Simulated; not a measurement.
# HgTe: how the settings move a single-point run

Question: which choices in the input matter for HgTe? The cell is built on a prototype (CsCl type) and needn't be the phase found in nature.

Program: an electronic-structure code. Level of theory: reference: DFT, r2SCAN, plane waves, PAW. These are calculated values, not measurements.

5 further runs of the same task are left out: 5 that didn't finish.

### Step 1. The structure to begin with

Symmetry: Pm-3m, No. 221, cubic system. The conventional cell has a = 3.790 Å, b = 3.790 Å, c = 3.790 Å, α = 90.00°, β = 90.00°, γ = 90.00°. Hg (site symmetry m-3m) has 8 Te at 3.28 Å as nearest neighbours. Te (site symmetry m-3m) has 8 Hg at 3.28 Å as nearest neighbours.

As a file:

```cif
data_structure
_symmetry_space_group_name_H-M 'Pm-3m'
_symmetry_Int_Tables_number 221
_cell_length_a 3.7903
_cell_length_b 3.7903
_cell_length_c 3.7903
_cell_angle_alpha 90.000
_cell_angle_beta 90.000
_cell_angle_gamma 90.000
_cell_volume 54.45
loop_
_atom_site_label
_atom_site_type_symbol
_atom_site_symmetry_multiplicity
_atom_site_Wyckoff_symbol
_atom_site_fract_x
_atom_site_fract_y
_atom_site_fract_z
_atom_site_occupancy
Hg1 Hg 1 a 0.00000 0.00000 0.00000 1
Te1 Te 1 b 0.50000 0.50000 0.50000 1
```

### Step 2. Baseline

Contents of input.yaml:

```yaml
crystal:
  lattice:
    - [3.7903382949, 0.0, 0.0]
    - [0.0, 3.7903382949, 0.0]
    - [0.0, 0.0, 3.7903382949]
  atoms:
    - { symbol: Hg, position: [0.0, 0.0, 0.0] }
    - { symbol: Te, position: [0.5, 0.5, 0.5] }
kpoints:
  mp_grid: { grid: [4, 4, 4] }
hamiltonian:
  xc: r2scan
scf:
  occupations: { method: fermi_dirac, width: 0.02 }
  n_extra_bands: 4
output:
  forces: true
  stress: true
  eigenvalues: true
```

The run is started by

```bash
$ dft run input.yaml --threads 4 --pin off --max-ram 3686MiB --backend cpu --events-out ev --progress --plain --runs-dir out
```

The program printed (excerpt; [...] marks lines left out):

```text
Warning: RAYON_NUM_THREADS=4 ignored (pool sized by the plan → 4); use --threads N
scf.n_extra_bands = 4 over 18 filled bands (N_el = 36.0): the run solves 22 bands
[...]
Pseudopotentials: kind: paw
Pseudopotential: Hg, paw, valence charge 20, recommended cutoff 500 eV (meta_gga), Hg.paw
Pseudopotential: Te, paw, valence charge 16, recommended cutoff 500 eV (meta_gga), Te.paw
Functional definition: r2SCAN
[...]
Crystal: 2 atoms, lattice volume = 54.455 Å³
Basis set: ecut = 500 eV, 1357 PW (Γ), exchange–correlation on 120×120×120 points (64 copies of the dense FFT grid, shifted against one another)
Bands: 22, of which v1, the nominal top of the filled ones, is band 18 counted from 1 (17 counted from 0)
Symmetry: 48 space group operations
Space group: Pm-3m (ITA 221), of the structure as read, at distance tolerance 3.8e-5 Å
k-points: 10 of 64
[...]
SCF iter   1: F=—  HF=-20822.052924 eV  |F-HF|=—  |Δ(HF+E_count)|=         —  Δρ=6.99e-3  dr2=4.52e-2  dr2_τ=2.33e-3  ethr=1.77e-3  ⟨swp⟩=6.7  Hψ=1073  notcnv=0
[...]
SCF iter   7: F=-20822.047844 eV  HF=-20822.047844 eV  |F-HF|=4.76e-9  |Δ(HF+E_count)|=   4.52e-8  Δρ=3.73e-6  dr2=6.26e-9  dr2_τ=4.19e-10  ethr=2.78e-10  ⟨swp⟩=4.6  Hψ=723  notcnv=0
[...]
SCF converged after 7 iterations
Free energy (F): -20822.047844 eV
[...]
E sigma→0 (E₀):  -20822.045478 eV
Entropy (-TS):   -0.004732 eV (-2.366 meV/atom)
Fermi energy:    11.651227 eV
[...]
--- Forces (eV/Å), atoms counted from 1 ---
  atom   1  Hg    -0.00000000     0.00000000    -0.00000000
  atom   2  Te     0.00000000    -0.00000000     0.00000000
[...]
--- Stress (GPa, compression-positive) ---
        0.089346       0.000000       0.000000
        0.000000       0.089346       0.000000
        0.000000       0.000000       0.089346
  P = ⅓ Tr σ = 0.0893 GPa (0.893 kbar)
--- Band table (eV; the first three rows and the last of 10) ---
  k-point 0: bands = ["-104.8948", "-52.7354", "-52.7354", "-52.7354", "-26.3324", "-26.3324", "-26.3253", "-26.3253", "-26.3253", "-1.1000", "4.8929", "4.8929", "5.3574", "5.3574", "5.3574", "9.7289", "10.6301", "10.6301", "10.6301", "17.7887", "17.7887", "21.9807"]
[...]
```

Wall time 2.1 s (4 threads of an x86-64 CPU, shared host); peak memory 0.47 GiB.

### Step 3. The same system, input altered

Edit input.yaml of step 2 so:

```diff
@@ -13,3 +13,3 @@
 scf:
-  occupations: { method: fermi_dirac, width: 0.02 }
+  occupations: { method: fixed }
   n_extra_bands: 4
```

The run is started by

```bash
$ dft run input.yaml --threads 4 --pin off --max-ram 3686MiB --backend cpu --events-out ev --progress --plain --runs-dir out
```

The program printed (excerpt; [...] marks lines left out):

```text
Warning: RAYON_NUM_THREADS=4 ignored (pool sized by the plan → 4); use --threads N
scf.n_extra_bands = 4 over 18 filled bands (N_el = 36.0): the run solves 22 bands
[...]
[... 4 set-up lines as earlier in the session ...]
[...]
Crystal: 2 atoms, lattice volume = 54.455 Å³
Basis set: ecut = 500 eV, 1357 PW (Γ), exchange–correlation on 120×120×120 points (64 copies of the dense FFT grid, shifted against one another)
Bands: 22, of which v1, the nominal top of the filled ones, is band 18 counted from 1 (17 counted from 0)
[... 2 set-up lines as earlier in the session ...]
k-points: 10 of 64
[...]
SCF iter   1: F=—  HF=-20821.592238 eV  |F-HF|=—  |Δ(HF+E_count)|=         —  Δρ=9.45e-3  dr2=5.96e-2  dr2_τ=1.20e-2  ethr=1.77e-3  ⟨swp⟩=4.8  Hψ=842  notcnv=0  defer=14
[...]
SCF iter   6: F=-20821.590723 eV  HF=-20821.590723 eV  |F-HF|=2.00e-8  |Δ(HF+E_count)|=   9.07e-7  Δρ=6.17e-6  dr2=1.79e-8  dr2_τ=8.60e-10  ethr=2.78e-10  ⟨swp⟩=7.9  Hψ=1124  notcnv=0
WARN: a fill by count may have filled part of one level: at k-index 0 the highest filled band, 10.781789 eV, and the lowest empty band, 10.781789 eV, stand 3.197e-14 eV apart, within the solve's uncertainty, 3.162e-4 eV. If they are one level, whatever splits it, however little, can move [...]
SCF converged after 6 iterations
Free energy (F): -20821.590723 eV
[...]
E sigma→0 (E₀):  -20821.590723 eV
Fermi energy:    12.385937 eV
[...]
--- Forces (eV/Å), atoms counted from 1 ---
  atom   1  Hg    -0.00000000     0.00000000     0.00000000
  atom   2  Te     0.00000000    -0.00000000     0.00000000
[...]
--- Stress (GPa, compression-positive) ---
        1.496911       0.000000      -0.000000
        0.000000       1.496911       0.000000
        0.000000       0.000000       1.496911
  P = ⅓ Tr σ = 1.4969 GPa (14.969 kbar)
--- Band table (eV; the first three rows and the last of 10) ---
[... band rows left out ...]
[...]
```

It took 2.4 s on 4 threads of an x86-64 CPU, shared host; peak memory 0.46 GiB.

### Step 4. Checking the result

This run ends as converged, with warnings (band overlap at count, metallic iterate, unresolved pair at count). Its log warns: «a fill by count may have filled part of one level: at k-index 0 the highest filled band, 10.781789 eV, and the lowest empty band, 10.781789 eV, stand 3.197e-14 eV apart ...»

Look at the input: scf.occupations.method is fixed; scf.occupations.width is missing. The risk: fixed occupations where they can't hold. The run converged, but that does not make its result sound.

To undo it: set scf.occupations.method to fermi_dirac and scf.occupations.width to 0.02.

Changing the smearing moves the energy by +227.4 meV/atom (σ→0 values), and the pressure goes from 0.1 to 1.5 GPa. Cost: 6 SCF cycles against 7.

### Step 5. Variant: mp_grid.shift [0, 0, 0.5]

Edit input.yaml of step 2 so:

```diff
@@ -9,3 +9,3 @@
 kpoints:
-  mp_grid: { grid: [4, 4, 4] }
+  mp_grid: { grid: [4, 4, 4], shift: [0, 0, 0.5] }
 hamiltonian:
```

The run is started by

```bash
$ dft run input.yaml --threads 4 --pin off --max-ram 3686MiB --backend cpu --events-out ev --progress --plain --runs-dir out
```

The program printed (excerpt; [...] marks lines left out):

```text
Warning: crystal.symmetry: narrowed to the stabiliser of the k-point mesh — unitary ops 48 → 16; excluded 32 operations that carry a point of the 4×4×4 mesh (shift [0, 0, 0.5]) off the mesh (the run samples exactly the mesh kpoints.mp_grid names, as under crystal.symmetry.detect: false, [...]
Warning: RAYON_NUM_THREADS=4 ignored (pool sized by the plan → 4); use --threads N
scf.n_extra_bands = 4 over 18 filled bands (N_el = 36.0): the run solves 22 bands
[...]
[... 4 set-up lines as earlier in the session ...]
[...]
Crystal: 2 atoms, lattice volume = 54.455 Å³
Basis set: ecut = 500 eV, 1357 PW (Γ), exchange–correlation on 120×120×120 points (64 copies of the dense FFT grid, shifted against one another)
Bands: 22, of which v1, the nominal top of the filled ones, is band 18 counted from 1 (17 counted from 0)
Symmetry: 16 space group operations
k-points: 12 of 64
[...]
SCF iter   1: F=—  HF=-20822.066545 eV  |F-HF|=—  |Δ(HF+E_count)|=         —  Δρ=7.97e-3  dr2=3.02e-2  dr2_τ=7.87e-3  ethr=1.77e-3  ⟨swp⟩=6.1  Hψ=1246  notcnv=0
[...]
SCF iter   7: F=-20822.069886 eV  HF=-20822.069886 eV  |F-HF|=1.53e-8  |Δ(HF+E_count)|=   2.46e-7  Δρ=5.07e-6  dr2=2.72e-8  dr2_τ=1.18e-9  ethr=2.78e-10  ⟨swp⟩=6.2  Hψ=1193  notcnv=0
[...]
SCF converged after 7 iterations
Free energy (F): -20822.069886 eV
[...]
E sigma→0 (E₀):  -20822.067048 eV
Entropy (-TS):   -0.005677 eV (-2.839 meV/atom)
Fermi energy:    11.670621 eV
[...]
--- Forces (eV/Å), atoms counted from 1 ---
  atom   1  Hg    -0.00000000    -0.00000000     0.00000000
  atom   2  Te     0.00000000     0.00000000     0.00000000
[...]
--- Stress (GPa, compression-positive) ---
       -1.659601       0.000000       0.000000
        0.000000      -1.659601       0.000000
        0.000000       0.000000       3.761779
  P = ⅓ Tr σ = 0.1475 GPa (1.475 kbar)
--- Band table (eV; the first three rows and the last of 12) ---
  k-point 0: bands = ["-105.0854", "-52.9331", "-52.9331", "-52.9271", "-26.0884", "-26.0811", "-26.0501", "-26.0501", "-26.0468", "-0.8658", "4.7281", "4.7553", "5.1327", "5.1327", "5.1811", "8.5546", "10.9033", "10.9033", "11.5803", "17.8433", "18.4655", "21.0822"]
[...]
```

It took 2.6 s on 4 threads of an x86-64 CPU, shared host; peak memory 0.48 GiB.

Changing the k-point mesh moves the energy by -11.0 meV/atom. Sampling errors of the energy have no fixed sign.

### Step 6. Variant: ecutwfc 600

Edit input.yaml of step 2 so:

```diff
@@ -19 +19,3 @@
   eigenvalues: true
+basis:
+  ecutwfc: 600
```

The run is started by

```bash
$ dft run input.yaml --threads 4 --pin off --max-ram 3686MiB --backend cpu --events-out ev --progress --plain --runs-dir out
```

The program printed (excerpt; [...] marks lines left out):

```text
Warning: RAYON_NUM_THREADS=4 ignored (pool sized by the plan → 4); use --threads N
scf.n_extra_bands = 4 over 18 filled bands (N_el = 36.0): the run solves 22 bands
[...]
[... 4 set-up lines as earlier in the session ...]
[...]
Crystal: 2 atoms, lattice volume = 54.455 Å³
Basis set: ecut = 600 eV, 1839 PW (Γ), exchange–correlation on 128×128×128 points (64 copies of the dense FFT grid, shifted against one another)
Bands: 22, of which v1, the nominal top of the filled ones, is band 18 counted from 1 (17 counted from 0)
[... 2 set-up lines as earlier in the session ...]
k-points: 10 of 64
[...]
SCF iter   1: F=—  HF=-20822.054713 eV  |F-HF|=—  |Δ(HF+E_count)|=         —  Δρ=7.02e-3  dr2=4.52e-2  dr2_τ=2.40e-3  ethr=1.77e-3  ⟨swp⟩=6.7  Hψ=1074  notcnv=0
[...]
SCF iter   7: F=-20822.049646 eV  HF=-20822.049646 eV  |F-HF|=5.16e-9  |Δ(HF+E_count)|=   3.16e-8  Δρ=3.70e-6  dr2=6.11e-9  dr2_τ=4.07e-10  ethr=2.78e-10  ⟨swp⟩=4.8  Hψ=746  notcnv=0
[...]
SCF converged after 7 iterations
Free energy (F): -20822.049646 eV
[...]
E sigma→0 (E₀):  -20822.047282 eV
Entropy (-TS):   -0.004729 eV (-2.364 meV/atom)
Fermi energy:    11.650977 eV
[...]
--- Forces (eV/Å), atoms counted from 1 ---
  atom   1  Hg    -0.00000000    -0.00000000     0.00000000
  atom   2  Te     0.00000000    -0.00000000    -0.00000000
[...]
--- Stress (GPa, compression-positive) ---
        0.088035      -0.000000       0.000000
        0.000000       0.088035      -0.000000
        0.000000      -0.000000       0.088035
  P = ⅓ Tr σ = 0.0880 GPa (0.880 kbar)
--- Band table (eV; the first three rows and the last of 10) ---
[... band rows left out ...]
[...]
```

Wall time 2.6 s (4 threads of an x86-64 CPU, shared host); peak memory 0.51 GiB.

Changing the cutoff moves the energy by -0.9 meV/atom. More plane waves (600 against 500 eV) lower the energy, so the reference carries about that much basis error.

### Step 7. Changing settings: mp_grid.grid [5, 5, 5]

Edit input.yaml of step 2 so:

```diff
@@ -9,3 +9,3 @@
 kpoints:
-  mp_grid: { grid: [4, 4, 4] }
+  mp_grid: { grid: [5, 5, 5] }
 hamiltonian:
```

The run is started by

```bash
$ dft run input.yaml --threads 4 --pin off --max-ram 3686MiB --backend cpu --events-out ev --progress --plain --runs-dir out
```

The program printed (excerpt; [...] marks lines left out):

```text
Warning: RAYON_NUM_THREADS=4 ignored (pool sized by the plan → 4); use --threads N
scf.n_extra_bands = 4 over 18 filled bands (N_el = 36.0): the run solves 22 bands
[...]
[... 4 set-up lines as earlier in the session ...]
[...]
Crystal: 2 atoms, lattice volume = 54.455 Å³
Basis set: ecut = 500 eV, 1357 PW (Γ), exchange–correlation on 120×120×120 points (64 copies of the dense FFT grid, shifted against one another)
Bands: 22, of which v1, the nominal top of the filled ones, is band 18 counted from 1 (17 counted from 0)
[... 2 set-up lines as earlier in the session ...]
k-points: 10 of 125
[...]
SCF iter   1: F=—  HF=-20822.215614 eV  |F-HF|=—  |Δ(HF+E_count)|=         —  Δρ=7.31e-3  dr2=2.30e-2  dr2_τ=7.39e-3  ethr=1.77e-3  ⟨swp⟩=6.4  Hψ=1056  notcnv=0
[...]
SCF iter   6: F=-20822.219143 eV  HF=-20822.219143 eV  |F-HF|=7.06e-10  |Δ(HF+E_count)|=   7.62e-7  Δρ=8.72e-6  dr2=4.17e-8  dr2_τ=1.24e-9  ethr=2.78e-10  ⟨swp⟩=7.2  Hψ=1026  notcnv=0
[...]
SCF converged after 6 iterations
Free energy (F): -20822.219143 eV
[...]
E sigma→0 (E₀):  -20822.217773 eV
Entropy (-TS):   -0.002740 eV (-1.370 meV/atom)
Fermi energy:    12.085309 eV
[...]
--- Forces (eV/Å), atoms counted from 1 ---
  atom   1  Hg    -0.00000000     0.00000000    -0.00000000
  atom   2  Te     0.00000000    -0.00000000    -0.00000000
[...]
--- Stress (GPa, compression-positive) ---
       -0.529733      -0.000000       0.000000
        0.000000      -0.529733       0.000000
        0.000000       0.000000      -0.529733
  P = ⅓ Tr σ = -0.5297 GPa (-5.297 kbar)
--- Band table (eV; the first three rows and the last of 10) ---
[... band rows left out ...]
[...]
```

Wall time 2.1 s (4 threads of an x86-64 CPU, shared host); peak memory 0.47 GiB.

Changing the k-point mesh moves the energy by -85.6 meV/atom, and the pressure goes from 0.1 to -0.5 GPa. The energy is not variational in the mesh, so the sign tells nothing.

### Step 8. Variant: occupations.method gaussian, occupations.width 0.5

Edit input.yaml of step 2 so:

```diff
@@ -13,3 +13,3 @@
 scf:
-  occupations: { method: fermi_dirac, width: 0.02 }
+  occupations: { method: gaussian, width: 0.5 }
   n_extra_bands: 4
```

The run is started by

```bash
$ dft run input.yaml --threads 4 --pin off --max-ram 3686MiB --backend cpu --events-out ev --progress --plain --runs-dir out
```

The program printed (excerpt; [...] marks lines left out):

```text
Warning: RAYON_NUM_THREADS=4 ignored (pool sized by the plan → 4); use --threads N
scf.n_extra_bands = 4 over 18 filled bands (N_el = 36.0): the run solves 22 bands
[...]
[... 4 set-up lines as earlier in the session ...]
[...]
Crystal: 2 atoms, lattice volume = 54.455 Å³
Basis set: ecut = 500 eV, 1357 PW (Γ), exchange–correlation on 120×120×120 points (64 copies of the dense FFT grid, shifted against one another)
Bands: 22, of which v1, the nominal top of the filled ones, is band 18 counted from 1 (17 counted from 0)
[... 2 set-up lines as earlier in the session ...]
k-points: 10 of 64
[...]
SCF iter   1: F=—  HF=-20822.165475 eV  |F-HF|=—  |Δ(HF+E_count)|=         —  Δρ=6.53e-3  dr2=2.21e-2  dr2_τ=4.18e-3  ethr=1.77e-3  ⟨swp⟩=5.5  Hψ=947  notcnv=0
[...]
SCF iter   7: F=-20822.169190 eV  HF=-20822.169190 eV  |F-HF|=1.24e-8  |Δ(HF+E_count)|=   2.43e-7  Δρ=5.62e-6  dr2=1.75e-8  dr2_τ=1.70e-9  ethr=2.78e-10  ⟨swp⟩=6.0  Hψ=952  notcnv=0
[...]
SCF converged after 7 iterations
Free energy (F): -20822.169190 eV
[...]
E sigma→0 (E₀):  -20822.064700 eV
Entropy (-TS):   -0.208979 eV (-104.490 meV/atom)
Fermi energy:    11.739523 eV
[...]
--- Forces (eV/Å), atoms counted from 1 ---
  atom   1  Hg    -0.00000000     0.00000000     0.00000000
  atom   2  Te     0.00000000    -0.00000000     0.00000000
[...]
--- Stress (GPa, compression-positive) ---
        0.618223       0.000000       0.000000
        0.000000       0.618223       0.000000
        0.000000       0.000000       0.618223
  P = ⅓ Tr σ = 0.6182 GPa (6.182 kbar)
--- Band table (eV; the first three rows and the last of 10) ---
[... band rows left out ...]
[...]
```

Wall time 2.3 s (4 threads of an x86-64 CPU, shared host); peak memory 0.46 GiB.

Changing the smearing moves the energy by -9.6 meV/atom (σ→0 values), and the pressure goes from 0.1 to 0.6 GPa.

### Step 9. Changing settings: mp_grid.grid [2, 2, 2]

Edit input.yaml of step 2 so:

```diff
@@ -9,3 +9,3 @@
 kpoints:
-  mp_grid: { grid: [4, 4, 4] }
+  mp_grid: { grid: [2, 2, 2] }
 hamiltonian:
```

The run is started by

```bash
$ dft run input.yaml --threads 4 --pin off --max-ram 3686MiB --backend cpu --events-out ev --progress --plain --runs-dir out
```

The program printed (excerpt; [...] marks lines left out):

```text
Warning: RAYON_NUM_THREADS=4 ignored (pool sized by the plan → 4); use --threads N
scf.n_extra_bands = 4 over 18 filled bands (N_el = 36.0): the run solves 22 bands
[...]
[... 4 set-up lines as earlier in the session ...]
[...]
Crystal: 2 atoms, lattice volume = 54.455 Å³
Basis set: ecut = 500 eV, 1357 PW (Γ), exchange–correlation on 120×120×120 points (64 copies of the dense FFT grid, shifted against one another)
Bands: 22, of which v1, the nominal top of the filled ones, is band 18 counted from 1 (17 counted from 0)
[... 2 set-up lines as earlier in the session ...]
k-points: 4 of 8
[...]
SCF iter   1: F=—  HF=-20821.390931 eV  |F-HF|=—  |Δ(HF+E_count)|=         —  Δρ=9.38e-3  dr2=6.45e-2  dr2_τ=2.06e-3  ethr=1.77e-3  ⟨swp⟩=6.5  Hψ=425  notcnv=0
[...]
SCF iter   7: F=-20821.413986 eV  HF=-20821.413986 eV  |F-HF|=1.45e-8  |Δ(HF+E_count)|=   1.41e-7  Δρ=7.19e-6  dr2=2.99e-8  dr2_τ=1.88e-9  ethr=2.78e-10  ⟨swp⟩=6.5  Hψ=394  notcnv=0
[...]
SCF converged after 7 iterations
Free energy (F): -20821.413986 eV
[...]
E sigma→0 (E₀):  -20821.401582 eV
Entropy (-TS):   -0.024808 eV (-12.404 meV/atom)
Fermi energy:    12.322063 eV
[...]
--- Forces (eV/Å), atoms counted from 1 ---
  atom   1  Hg     0.00000000    -0.00000000     0.00000000
  atom   2  Te     0.00000000     0.00000000     0.00000000
[...]
--- Stress (GPa, compression-positive) ---
        5.970280      -0.000000      -0.000000
        0.000000       5.970280       0.000000
        0.000000       0.000000       5.970280
  P = ⅓ Tr σ = 5.9703 GPa (59.703 kbar)
--- Band table (eV) ---
[... band rows left out ...]
[...]
```

Run time: 1.7 s. Hardware: 4 threads of an x86-64 CPU, shared host; peak memory 0.45 GiB.

Changing the k-point mesh moves the energy by +316.9 meV/atom, and the pressure goes from 0.1 to 6.0 GPa. Sampling errors of the energy have no fixed sign.

### Step 10. Comparison

```csv
run,ending,energy change,pressure (GPa),gap (eV),force (eV/Å),cycles,time
reference,converged,0,0.1,0.00,0.00,7,2.1 s
"1: occupations.method fixed, width left out",converged,+227.4 meV/atom (σ→0),1.5,0.00,0.00,6,2.4 s
"2: mp_grid.shift [0, 0, 0.5]",converged,-11.0 meV/atom,0.1,0.00,0.00,7,2.6 s
3: ecutwfc 600,converged,-0.9 meV/atom,0.1,0.00,0.00,7,2.6 s
"4: mp_grid.grid [5, 5, 5]",converged,-85.6 meV/atom,-0.5,0.00,0.00,6,2.1 s
"5: occupations.method gaussian, occupations.width 0.5",converged,-9.6 meV/atom (σ→0),0.6,0.00,0.00,7,2.3 s
"6: mp_grid.grid [2, 2, 2]",converged,+316.9 meV/atom,6.0,0.00,0.00,7,1.7 s
```

Residual by cycle in the longest SCF loop of each run; runs are numbered as in the table. The quantity is the density residual dr2, in eV.

```csv
cycle,reference,run 1,run 2,run 3,run 4,run 5,run 6
1,0.0452,0.0596,0.0302,0.0452,0.023,0.0221,0.0645
2,0.00756,0.0203,0.00617,0.00756,0.00727,0.00679,0.0263
3,4.1e-4,2.8e-4,7.0e-4,4.1e-4,4.1e-4,8.4e-4,0.00251
4,2.9e-5,1.7e-5,1.2e-4,3.0e-5,9.6e-6,3.1e-5,8.7e-5
5,1.2e-6,7.2e-7,1.1e-5,1.1e-6,5.9e-7,2.8e-6,2.9e-6
6,1.0e-7,1.8e-8,1.8e-7,1.0e-7,4.2e-8,1.8e-7,1.8e-7
7,6.3e-9,-,2.7e-8,6.1e-9,-,1.8e-8,3.0e-8
```

Run 1 forced a fixed filling on bands that overlap, as the log warns, so it is not on the ground state. 
